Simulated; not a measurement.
# PdS2 (1T monolayer type, one sheet): from bands to localised orbitals, part 3 of 4

Aim: build maximally localised Wannier functions for PdS2 (1T monolayer type, one sheet) from several sets of trial orbitals, and check spreads and centres, and how well the models interpolate the bands. The runs, in order: PBE, anion s p, 6×6×1; PBE, anion s p, 12×12×1; PBE, anion p, 6×6×1; PBE, metal d and anion p, 6×6×1; PBE, metal d and anion p, disentangled, 6×6×1; PBE, metal d, 6×6×1; r2SCAN, anion s p, 6×6×1; r2SCAN, anion p, 6×6×1; r2SCAN, metal d, 6×6×1; PBE with spin-orbit coupling, anion s p, 6×6×1; PBE with spin-orbit coupling, metal d, 6×6×1; PBE with spin-orbit coupling, anion p, 6×6×1 (level, trial orbitals, Wannier mesh).

Plane waves, PAW; one sheet in a cell with vacuum, so ε is a mean over the cell's height. Earlier steps stand in the parts before.

### Step 7. PBE, metal d, 6×6×1

input.yaml

```yaml
crystal:
  lattice:
    - [3.5132946947, 0.0, 0.0]
    - [-1.7566473474, 3.0426024566, 0.0]
    - [0.0, 0.0, 29.7412674448]
  atoms:
    - { symbol: Pd, position: [0.0, 0.0, 0.3026098339] }
    - { symbol: S, position: [0.3333333333, 0.6666666667, 0.3448169136] }
    - { symbol: S, position: [0.6666666667, 0.3333333333, 0.2604027541] }
  periodic: [true, true, false]
kpoints:
  mp_grid: { grid: [6, 6, 1] }
  band_path:
    path:
      - [0, 0, 0]
      - [0.5, 0, 0]
      - [0.3333333333333, 0.3333333333333, 0]
      - [0, 0, 0]
    npoints: 10
hamiltonian:
  xc: pbe
scf:
  occupations: { method: fixed }
  n_extra_bands: 6
output:
  forces: false
  stress: false
  eigenvalues: true
  wannier:
    kmesh: [6, 6, 1]
    projections: [{ species: Pd, l: d, shell: 4 }]
    minimise: true
    write_hr: true
    conv_tol: 1.0e-08
    max_iter: 3000
```

Output:

```text
scf.n_extra_bands = 6 over 15 filled bands (N_el = 30.0): the run solves 21 bands
Engine: dft, x86_64-unknown-linux-gnu
Pseudopotentials: kind: paw
Pseudopotential: Pd, paw, valence charge 18, recommended cutoff 420 eV (normal), Pd.paw
Pseudopotential: S, paw, valence charge 6, recommended cutoff 420 eV (normal), S.paw
Functional definition: PBE
  parameter kappa = 0.804
  parameter beta = 0.06672455060314922
  exchange = pbe_x(kappa = kappa, mu = beta*pi^2/3)
  correlation = pbe_c(beta = beta)
Crystal: 3 atoms, lattice volume = 317.921 Å³
Basis set: ecut = 420 eV, 6189 PW (Γ)
Bands: 21, of which v1, the nominal top of the filled ones, is band 15 counted from 1 (14 counted from 0)
Symmetry: 12 space group operations
Space group: P-3m1 (ITA 164), of the structure as read, at distance tolerance 6.8e-5 Å
k-points: 7 of 36
Non-local potential: Pd, projectors of the file, l = 0: 2, l = 1: 2, l = 2: 2, l = 3: 1
Non-local potential: S, projectors of the file, l = 0: 2, l = 1: 2, l = 2: 2
PAW form: soft (Blöchl's): semilocal exchange-correlation on the pseudo side does not see the compensation charge
PAW one-centre angular grid: Pd, 590 points (default); XC on 64 Gauss nodes
PAW one-centre angular grid: S, 110 points (default); XC on 64 Gauss nodes
Initial density: superposition of atomic densities (neutral atoms: chi_scale 0, normalization atom), corrected by the library's trained network
Initial wavefunctions: pseudopotential atomic-orbital guess
Functional: x = pbe(κ = 0.804, μ = 0.2195149727645171), c = pbe(β = 0.06672455060314922)
SCF iter   1: F=—  HF=-8777.501451 eV  |F-HF|=—  |Δ(HF+E_count)|=         —  Δρ=1.34e-3  dr2=3.67e-3  ethr=1.77e-3  ⟨swp⟩=7.3  Hψ=917  notcnv=0  defer=28
preconditioner: auto → none  [insulator: Δε(μ)=1.492 eV  Ē_g=10.299 eV  n_scr=16 (ndim 8)  ℏωp=9.8 eV  f_vac=0.787  ε∞_Penn≈1.9]
SCF iter   2: F=—  HF=-8777.502472 eV  |F-HF|=—  |Δ(HF+E_count)|=   1.02e-3  Δρ=6.59e-4  dr2=1.64e-3  ethr=1.22e-5  ⟨swp⟩=3.9  Hψ=423  notcnv=0  defer=28
SCF iter   3: F=—  HF=-8777.503469 eV  |F-HF|=—  |Δ(HF+E_count)|=   9.98e-4  Δρ=1.10e-3  dr2=6.06e-3  ethr=5.46e-6  ⟨swp⟩=4.0  Hψ=332  notcnv=0  defer=28  recentre
SCF iter   4: F=—  HF=-8777.502582 eV  |F-HF|=—  |Δ(HF+E_count)|=   8.87e-4  Δρ=1.23e-4  dr2=1.71e-5  ethr=5.46e-6  ⟨swp⟩=2.3  Hψ=224  notcnv=0  defer=28
SCF iter   5: F=—  HF=-8777.502810 eV  |F-HF|=—  |Δ(HF+E_count)|=   2.28e-4  Δρ=4.82e-5  dr2=2.63e-6  ethr=5.69e-8  ⟨swp⟩=3.4  Hψ=351  notcnv=0  defer=28
SCF iter   6: F=—  HF=-8777.502818 eV  |F-HF|=—  |Δ(HF+E_count)|=   7.98e-6  Δρ=6.87e-6  dr2=1.08e-7  ethr=8.77e-9  ⟨swp⟩=2.9  Hψ=275  notcnv=0  defer=28
SCF iter   7: F=-8777.502818 eV  HF=-8777.502818 eV  |F-HF|=7.03e-9  |Δ(HF+E_count)|=   8.11e-8  Δρ=2.42e-6  dr2=1.62e-8  ethr=3.33e-10  ⟨swp⟩=20.3  Hψ=1162  notcnv=0
SCF 1 converged in 7 iterations: F = -8777.502818 eV  dr2 = 1.62e-8
NSCF: frozen V_eff on 31 k-points, pencils in batches of 32, up to order 96
NSCF: frozen V_eff on 10 k-points, pencils in batches of 32, up to order 84
the Wannier pass solved 10 of the 36 points of its mesh, and has the states at the others by symmetry: states obtained by the crystal's operations at points that were solved too leave a residual of 2.35e-13 eV (read by the count's bands and the next), within 6.67e-6 eV
SCF converged after 7 iterations
Free energy (F): -8777.502818 eV
Harris-Foulkes:  -8777.502818 eV  (|F-HF|=7.03e-9)
Internal energy: -8777.502818 eV  (E = F + TS)
E sigma→0 (E₀):  -8777.502818 eV
Fermi energy:    -6.301727 eV
--- Per-component energies (eV) ---
  E_band       = -765.281105
  E_kinetic    = 723.118057
  E_local      = -51214.286737  (includes V_loc(G=0)·N_el)
  E_nonlocal   = 272.178852
  E_hartree    = 25087.633559
  E_xc         = -361.927327
  E_vxc        = -385.236327  (∫ρ·V_xc dr)
  E_paw        = -4948.824990  (= ΣΔE_a)
  E_vpaw       = -336.311138  (= ΣTr[D̂ρ^β])
  E_aug_tail   = 0.000212  (compensation charges beyond the density's cutoff)
  E_ewald      = 21664.605555
  E_smearing   = -0.000000  (= −TS)
  E_closure    = 0.000000  (closes the sum)
  Σ components = -8777.502818   (vs F -8777.502818, Δ=0.00e0)
--- Band table (eV; the first three rows and the last of 7) ---
  k-point 0: bands = ["-91.3998", "-57.1064", "-57.1064", "-57.0426", "-19.8808", "-18.0768", "-11.4861", "-11.4861", "-11.3193", "-9.3327", "-9.3327", "-7.3076", "-6.9326", "-6.3017", "-6.3017", "-3.7187", "-3.7187", "-0.6957 (-0.6963°)", "-0.4391 (-0.4419°)", "0.1417", "0.3899"]
  k-point 1: bands = ["-91.3995", "-57.1115", "-57.1077", "-57.0419", "-19.5812", "-18.0915", "-11.4976", "-11.3218", "-11.0193", "-9.7135", "-9.4651", "-7.8755", "-6.6275", "-6.5253", "-6.3943", "-4.8043", "-3.9784", "-0.1485 (-0.1497°)", "-0.0059 (-0.0086°)", "0.8892", "0.9391"]
  k-point 2: bands = ["-91.3990", "-57.1219", "-57.1103", "-57.0405", "-18.8654", "-18.1373", "-11.5066", "-11.0854", "-10.7170", "-10.2058", "-9.3496", "-8.3229", "-7.7229", "-7.1449", "-6.9273", "-4.7153", "-4.0306", "0.0605 (0.0605°)", "1.2047 (1.2037°)", "1.2300", "1.7541"]
  k-point 6: bands = ["-91.3987", "-57.1209", "-57.1209", "-57.0394", "-18.1861", "-18.1861", "-11.2295", "-11.2295", "-10.7069", "-9.7991", "-9.7991", "-8.9253", "-8.4660", "-7.3720", "-7.3720", "-4.7473", "-4.7473", "1.4168", "2.6514", "2.6514", "3.2911"]
  ° read free of the cell's end (the report's vacuum.weakly_bound_levels)
Wannier search: line search 1 of at most 3000: gauge-dependent spread (as the search counts it) 1.4596669 Å², largest recent change 9.4e-2 Å² and fall left 1.4e-4 Å² against conv_tol 1.0e-8 Å², 0 stops escaped
```

It took 13 s on 1 × NVIDIA H100 80GB HBM3 with 2 threads of AMD EPYC 7R13 (Zen 3), shared host; peak host memory 1.3 GiB.

wannier.win, as written (k points left out):

```
! dft wannier90 interface
! projections by site (counted from 0) and shell: 0 4D
! states of the run's bands (counted from 1): combinations of 7-13
! their least projectability: 0.4449
num_bands = 5
num_wann  = 5
num_iter  = 2000
conv_tol = 1e-8
conv_window = 5
guiding_centres = true
write_hr = true

begin unit_cell_cart
Ang
  3.5132946947050265  2.8867526818392216e-11  0.0
  -1.7566473473775133  3.042602456581213  0.0
  0.0  0.0  29.7412674448
end unit_cell_cart

begin atoms_frac
Pd  0.0  0.0  0.3026098338666667
S  0.3333333333333333  0.6666666666666666  0.34481691361666666
S  0.6666666666666666  0.3333333333333333  0.2604027541166667
end atoms_frac

mp_grid = 6 6 1
```

wannier.win names the bands that the functions span: combinations of 7-13 (counted from 1; 15 are filled). Combinations are drawn from entangled bands, so such a model needn't follow any one band.

The head of wannier.spreads.toml:

```toml
omega_i_ang2 = 13.49355536756795
omega_d_ang2 = 0.000000000000001896624141467827
omega_od_ang2 = 1.384451424946112
omega_total_ang2 = 14.878006792514064
least_projectability = 0.44486340005709357
b_vectors_match_mmn = true
n_iter = 71
converged = true
rejected_fitted_steps = 0
```

The functions (centres in Å, on-site energies from the top of the filled bands):

| n | x | y | z | spread (Å²) | on-site (eV) | nearest atoms | distance (Å) |
| --- | --- | --- | --- | --- | --- | --- | --- |
| 1 | 0.000 | 0.000 | 9.000 | 2.852 | -3.821 | Pd1 | 0.00 |
| 2 | 0.000 | 0.000 | 9.000 | 3.176 | -4.232 | Pd1 | 0.00 |
| 3 | 0.000 | 0.000 | 9.000 | 3.176 | -4.232 | Pd1 | 0.00 |
| 4 | 0.000 | 0.000 | 9.000 | 2.852 | -3.821 | Pd1 | 0.00 |
| 5 | 0.000 | 0.000 | 9.000 | 2.823 | -3.803 | Pd1 | 0.00 |

The largest hoppings ⟨m, 0|H|n, R⟩, one of each Hermitian pair (signs follow the phases of the functions):

| m | n | R | distance (Å) | t (eV) |
| --- | --- | --- | --- | --- |
| 4 | 4 | 1 0 0 | 3.51 | -0.454 |
| 1 | 1 | 1 1 0 | 3.51 | -0.454 |
| 5 | 5 | 0 1 0 | 3.51 | -0.446 |
| 1 | 2 | 1 0 0 | 3.51 | -0.205 |
| 2 | 1 | 1 0 0 | 3.51 | -0.205 |
| 3 | 4 | 1 1 0 | 3.51 | 0.205 |
| 4 | 3 | 1 1 0 | 3.51 | 0.205 |
| 3 | 3 | 1 0 0 | 3.51 | 0.205 |
| 2 | 2 | 1 1 0 | 3.51 | 0.205 |
| 2 | 5 | 1 0 0 | 3.51 | 0.198 |
| 5 | 2 | 1 0 0 | 3.51 | 0.198 |
| 5 | 3 | 1 1 0 | 3.51 | 0.198 |
| 3 | 5 | 1 1 0 | 3.51 | 0.198 |
| 4 | 1 | 0 1 0 | 3.51 | 0.173 |

Interpolated bands at the corners of the path, eV from the top of the filled bands:

| point | e1 | e2 | e3 | e4 | e5 |
| --- | --- | --- | --- | --- | --- |
| Γ | -5.18 | -5.18 | -4.71 | -3.03 | -3.03 |
| M | -4.75 | -4.44 | -3.79 | -2.49 | -2.46 |
| K | -4.93 | -4.93 | -3.50 | -3.50 | -2.63 |
| Γ | -5.18 | -5.18 | -4.71 | -3.03 | -3.03 |

Along the path each interpolated band stays within 0.15, 0.31, 0.31, 0.39, 0.76 eV of the nearest computed level, from the lowest band up.

### Step 8. r2SCAN, anion s p, 6×6×1

Edit input.yaml of step 7 so:

```diff
@@ -20,3 +20,3 @@
 hamiltonian:
-  xc: pbe
+  xc: r2scan
 scf:
@@ -30,3 +30,3 @@
     kmesh: [6, 6, 1]
-    projections: [{ species: Pd, l: d, shell: 4 }]
+    projections: [{ species: S, l: s, shell: 3 }, { species: S, l: p, shell: 3 }]
     minimise: true
```

Output, cut to the lines that bear on the results:

```text
scf.n_extra_bands = 6 over 15 filled bands (N_el = 30.0): the run solves 21 bands
[...]
[... 1 set-up line as earlier in the session ...]
Pseudopotential: Pd, paw, valence charge 18, recommended cutoff 500 eV (meta_gga), Pd.paw
Pseudopotential: S, paw, valence charge 6, recommended cutoff 500 eV (meta_gga), S.paw
Functional definition: r2SCAN
[...]
Crystal: 3 atoms, lattice volume = 317.921 Å³
[...]
SCF converged after 8 iterations
Free energy (F): -8798.032187 eV
[...]
E sigma→0 (E₀):  -8798.032187 eV
Fermi energy:    -6.587061 eV
[...]
--- Band table (eV; the first three rows and the last of 7) ---
[... band rows left out ...]
[...]
  ° read free of the cell's end (the report's vacuum.weakly_bound_levels)
Wannier search: line search 1 of at most 3000: gauge-dependent spread (as the search counts it) 2.9607336 Å², largest recent change 6.3e-1 Å² and fall left 7.6e-3 Å² against conv_tol 1.0e-8 Å², 0 stops escaped
```

Wall time 17 s (1 × NVIDIA H100 80GB HBM3 with 2 threads of AMD EPYC 7R13 (Zen 3), shared host); peak host memory 1.7 GiB.

wannier.win names the bands that the functions span: 5-6, 16-17, combinations of 7-15 (counted from 1; 15 are filled). Combinations are drawn from entangled bands, so such a model needn't follow any one band.

The head of wannier.spreads.toml:

```toml
omega_i_ang2 = 17.953640575905638
omega_d_ang2 = 0.06043277300878739
omega_od_ang2 = 1.2849494569515452
omega_total_ang2 = 19.29902280586597
least_projectability = 0.43744042044592
b_vectors_match_mmn = true
n_iter = 28
converged = true
rejected_fitted_steps = 1
```

The functions (centres in Å, on-site energies from the top of the filled bands):

| n | x | y | z | spread (Å²) | on-site (eV) | nearest atoms | distance (Å) |
| --- | --- | --- | --- | --- | --- | --- | --- |
| 1 | 0.000 | 2.028 | 10.474 | 2.504 | -5.093 | S2 | 0.22 |
| 2 | 1.757 | 1.014 | 7.526 | 2.504 | -5.093 | S3 | 0.22 |
| 3 | 0.459 | 2.294 | 9.834 | 2.382 | -2.965 | S2 | 0.68 |
| 4 | -0.459 | 2.294 | 9.834 | 2.382 | -2.965 | S2 | 0.68 |
| 5 | 0.000 | 1.498 | 9.834 | 2.382 | -2.965 | S2 | 0.68 |
| 6 | 2.216 | 0.749 | 8.166 | 2.382 | -2.965 | S3 | 0.68 |
| 7 | 1.297 | 0.749 | 8.166 | 2.382 | -2.965 | S3 | 0.68 |
| 8 | 1.757 | 1.544 | 8.166 | 2.382 | -2.965 | S3 | 0.68 |

Along the path each interpolated band stays within 0.01, 0.00, 0.53, 0.51, 0.21, 0.17, 0.04, 0.04 eV of the nearest computed level, from the lowest band up.

### Step 9. r2SCAN, anion p, 6×6×1

Edit input.yaml of step 8 so:

```diff
@@ -30,3 +30,3 @@
     kmesh: [6, 6, 1]
-    projections: [{ species: S, l: s, shell: 3 }, { species: S, l: p, shell: 3 }]
+    projections: [{ species: S, l: p, shell: 3 }]
     minimise: true
@@ -35 +35,5 @@
     max_iter: 3000
+  write_density: true
+  write_potential: true
+  elf: true
+  volumetric_format: npy
```

Output, cut to the lines that bear on the results:

```text
scf.n_extra_bands = 6 over 15 filled bands (N_el = 30.0): the run solves 21 bands
[...]
[... 4 set-up lines as earlier in the session ...]
[...]
Crystal: 3 atoms, lattice volume = 317.921 Å³
Basis set: ecut = 500 eV, 8053 PW (Γ), exchange–correlation on 108×108×900 points (64 copies of the dense FFT grid, shifted against one another)
[...]
WARN: The output density's exchange-correlation potential varies sharply where the density is thin. Do not read a vacuum level from v_tot or v_xc, or from such a field of the output density. On a cell that repeats whose density bears no net charge and no dipole along the vacuum's axis use [...]
SCF converged after 8 iterations
Free energy (F): -8798.032187 eV
[...]
E sigma→0 (E₀):  -8798.032187 eV
Fermi energy:    -6.587061 eV
[...]
--- Band table (eV; the first three rows and the last of 7) ---
[... band rows left out ...]
[...]
  ° read free of the cell's end (the report's vacuum.weakly_bound_levels)
Wannier search: line search 1 of at most 3000: gauge-dependent spread (as the search counts it) 1.0973866 Å², largest recent change 2.0e-1 Å² and fall left 5.5e-4 Å² against conv_tol 1.0e-8 Å², 0 stops escaped
```

It took 18 s on 1 × NVIDIA H100 80GB HBM3 with 2 threads of AMD EPYC 7R13 (Zen 3), shared host; peak host memory 1.7 GiB.

wannier.win names the bands that the functions span: 16-17, combinations of 7-15 (counted from 1; 15 are filled). Combinations are drawn from entangled bands, so such a model needn't follow any one band.

The head of wannier.spreads.toml:

```toml
omega_i_ang2 = 17.984837321490772
omega_d_ang2 = 0.05652412963326357
omega_od_ang2 = 0.7866885496294058
omega_total_ang2 = 18.828050000753443
least_projectability = 0.6017927200480395
b_vectors_match_mmn = true
n_iter = 25
converged = true
rejected_fitted_steps = 2
```

The functions (centres in Å, on-site energies from the top of the filled bands):

| n | x | y | z | spread (Å²) | on-site (eV) | nearest atoms | distance (Å) |
| --- | --- | --- | --- | --- | --- | --- | --- |
| 1 | -0.227 | 2.159 | 9.948 | 3.138 | -0.439 | S2 | 0.40 |
| 2 | 0.227 | 2.159 | 9.948 | 3.138 | -0.439 | S2 | 0.40 |
| 3 | 0.000 | 1.767 | 9.948 | 3.138 | -0.439 | S2 | 0.40 |
| 4 | 1.983 | 0.883 | 8.052 | 3.138 | -0.439 | S3 | 0.40 |
| 5 | 1.530 | 0.883 | 8.052 | 3.138 | -0.439 | S3 | 0.40 |
| 6 | 1.757 | 1.276 | 8.052 | 3.138 | -0.439 | S3 | 0.40 |

Along the path each interpolated band stays within 0.62, 0.45, 0.22, 0.21, 0.06, 0.03 eV of the nearest computed level, from the lowest band up.

### Step 10. r2SCAN, metal d, 6×6×1

Edit input.yaml of step 9 so:

```diff
@@ -30,3 +30,3 @@
     kmesh: [6, 6, 1]
-    projections: [{ species: S, l: p, shell: 3 }]
+    projections: [{ species: Pd, l: d, shell: 4 }]
     minimise: true
@@ -35,5 +35 @@
     max_iter: 3000
-  write_density: true
-  write_potential: true
-  elf: true
-  volumetric_format: npy
```

Output, cut to the lines that bear on the results:

```text
scf.n_extra_bands = 6 over 15 filled bands (N_el = 30.0): the run solves 21 bands
[...]
[... 4 set-up lines as earlier in the session ...]
[...]
Crystal: 3 atoms, lattice volume = 317.921 Å³
[...]
SCF converged after 8 iterations
Free energy (F): -8798.032187 eV
[...]
E sigma→0 (E₀):  -8798.032187 eV
Fermi energy:    -6.587061 eV
[...]
--- Band table (eV; the first three rows and the last of 7) ---
[... band rows left out ...]
[...]
  ° read free of the cell's end (the report's vacuum.weakly_bound_levels)
Wannier search: line search 1 of at most 3000: gauge-dependent spread (as the search counts it) 1.4156418 Å², largest recent change 8.6e-2 Å² and fall left 1.2e-4 Å² against conv_tol 1.0e-8 Å², 0 stops escaped
```

Wall time 16 s (1 × NVIDIA H100 80GB HBM3 with 2 threads of AMD EPYC 7R13 (Zen 3), shared host); peak host memory 1.7 GiB.

wannier.win names the bands that the functions span: combinations of 7-13 (counted from 1; 15 are filled). Combinations are drawn from entangled bands, so such a model needn't follow any one band.

The head of wannier.spreads.toml:

```toml
omega_i_ang2 = 13.233813258500248
omega_d_ang2 = 0.00000000000000016826310153419486
omega_od_ang2 = 1.3461466349475568
omega_total_ang2 = 14.579959893447805
least_projectability = 0.43711062801104583
b_vectors_match_mmn = true
n_iter = 56
converged = true
rejected_fitted_steps = 0
```

The functions (centres in Å, on-site energies from the top of the filled bands):

| n | x | y | z | spread (Å²) | on-site (eV) | nearest atoms | distance (Å) |
| --- | --- | --- | --- | --- | --- | --- | --- |
| 1 | 0.000 | 0.000 | 9.000 | 2.748 | -4.006 | Pd1 | 0.00 |
| 2 | 0.000 | 0.000 | 9.000 | 3.185 | -4.385 | Pd1 | 0.00 |
| 3 | 0.000 | 0.000 | 9.000 | 3.185 | -4.385 | Pd1 | 0.00 |
| 4 | 0.000 | 0.000 | 9.000 | 2.748 | -4.006 | Pd1 | 0.00 |
| 5 | 0.000 | 0.000 | 9.000 | 2.713 | -3.989 | Pd1 | 0.00 |

Along the path each interpolated band stays within 0.17, 0.19, 0.28, 0.42, 0.72 eV of the nearest computed level, from the lowest band up.

### Step 11. PBE with spin-orbit coupling, anion s p, 6×6×1

Edit input.yaml of step 10 so:

```diff
@@ -20,3 +20,3 @@
 hamiltonian:
-  xc: r2scan
+  xc: pbe
 scf:
@@ -24,2 +24,5 @@
   n_extra_bands: 6
+magnetization:
+  noncollinear: true
+  spin_orbit: true
 output:
@@ -30,3 +33,3 @@
     kmesh: [6, 6, 1]
-    projections: [{ species: Pd, l: d, shell: 4 }]
+    projections: [{ species: S, l: s, shell: 3 }, { species: S, l: p, shell: 3 }]
     minimise: true
```

Output, cut to the lines that bear on the results:

```text
scf.n_extra_bands = 6 over 30 filled bands (N_el = 30.0): the run solves 36 bands
[...]
Pseudopotentials: kind: paw_fr
Pseudopotential: Pd, paw_fr, valence charge 18, recommended cutoff 420 eV (normal), Pd.paw#standard-fr
Pseudopotential: S, paw_fr, valence charge 6, recommended cutoff 420 eV (normal), S.paw#standard-fr
[... 1 set-up line as earlier in the session ...]
[...]
  site 1: m = (+0.0000, +0.0000, +0.0000) μB, |m| = 0.0000 μB  (R = 0.98 Å)
  site 2: m = (+0.0000, +0.0000, +0.0000) μB, |m| = 0.0000 μB  (R = 0.98 Å)
Free energy (F): -8779.584949 eV
[...]
E sigma→0 (E₀):  -8779.584949 eV
Fermi energy:    -6.250808 eV
[...]
--- Band table (eV; the first three rows and the last of 7) ---
[...]
Wannier search: line search 1 of at most 3000: gauge-dependent spread (as the search counts it) 5.8493134 Å², largest recent change 1.2e0 Å² and fall left 1.4e-2 Å² against conv_tol 1.0e-8 Å², 0 stops escaped
```

Wall time 23 s (1 × NVIDIA H100 80GB HBM3 with 2 threads of AMD EPYC 7R13 (Zen 3), shared host); peak host memory 1.5 GiB.

wannier.win names the bands that the functions span: 9-12, 31-34, combinations of 13-30 (counted from 1; 30 are filled). Combinations are drawn from entangled bands, so such a model needn't follow any one band.

The head of wannier.spreads.toml:

```toml
omega_i_ang2 = 36.207601653671986
omega_d_ang2 = 0.11309097021591033
omega_od_ang2 = 2.617006684395073
omega_total_ang2 = 38.93769930828297
least_projectability = 0.4445589365352426
b_vectors_match_mmn = true
n_iter = 64
converged = true
rejected_fitted_steps = 4
```

The functions (centres in Å, on-site energies from the top of the filled bands):

| n | x | y | z | spread (Å²) | on-site (eV) | nearest atoms | distance (Å) |
| --- | --- | --- | --- | --- | --- | --- | --- |
| 1 | 0.000 | 2.028 | 10.469 | 2.521 | -4.841 | S2 | 0.21 |
| 2 | 0.000 | 2.028 | 10.469 | 2.521 | -4.841 | S2 | 0.21 |
| 3 | 1.757 | 1.014 | 7.531 | 2.521 | -4.841 | S3 | 0.21 |
| 4 | 1.757 | 1.014 | 7.531 | 2.521 | -4.841 | S3 | 0.21 |
| 5 | 0.448 | 2.287 | 9.832 | 2.404 | -2.963 | S2 | 0.67 |
| 6 | 0.448 | 2.287 | 9.832 | 2.404 | -2.963 | S2 | 0.67 |
| 7 | -0.448 | 2.287 | 9.832 | 2.404 | -2.963 | S2 | 0.67 |
| 8 | -0.448 | 2.287 | 9.832 | 2.404 | -2.963 | S2 | 0.67 |
| 9 | 0.000 | 1.511 | 9.832 | 2.404 | -2.963 | S2 | 0.67 |
| 10 | 0.000 | 1.511 | 9.832 | 2.404 | -2.963 | S2 | 0.67 |
| 11 | 1.308 | 0.755 | 8.168 | 2.404 | -2.963 | S3 | 0.67 |
| 12 | 1.308 | 0.755 | 8.168 | 2.404 | -2.963 | S3 | 0.67 |
| 13 | 2.205 | 0.755 | 8.168 | 2.404 | -2.963 | S3 | 0.67 |
| 14 | 2.205 | 0.755 | 8.168 | 2.404 | -2.963 | S3 | 0.67 |
| 15 | 1.757 | 1.532 | 8.168 | 2.404 | -2.963 | S3 | 0.67 |
| 16 | 1.757 | 1.532 | 8.168 | 2.404 | -2.963 | S3 | 0.67 |

Along the path each interpolated band stays within 0.01, 0.01, 0.00, 0.00, 0.57, 0.57, 0.42, 0.42, 0.26, 0.26, 0.13, 0.13 and so on, 0.04 at most for the rest, eV of the nearest computed level, from the lowest band up.

[end of part 3 of 4]
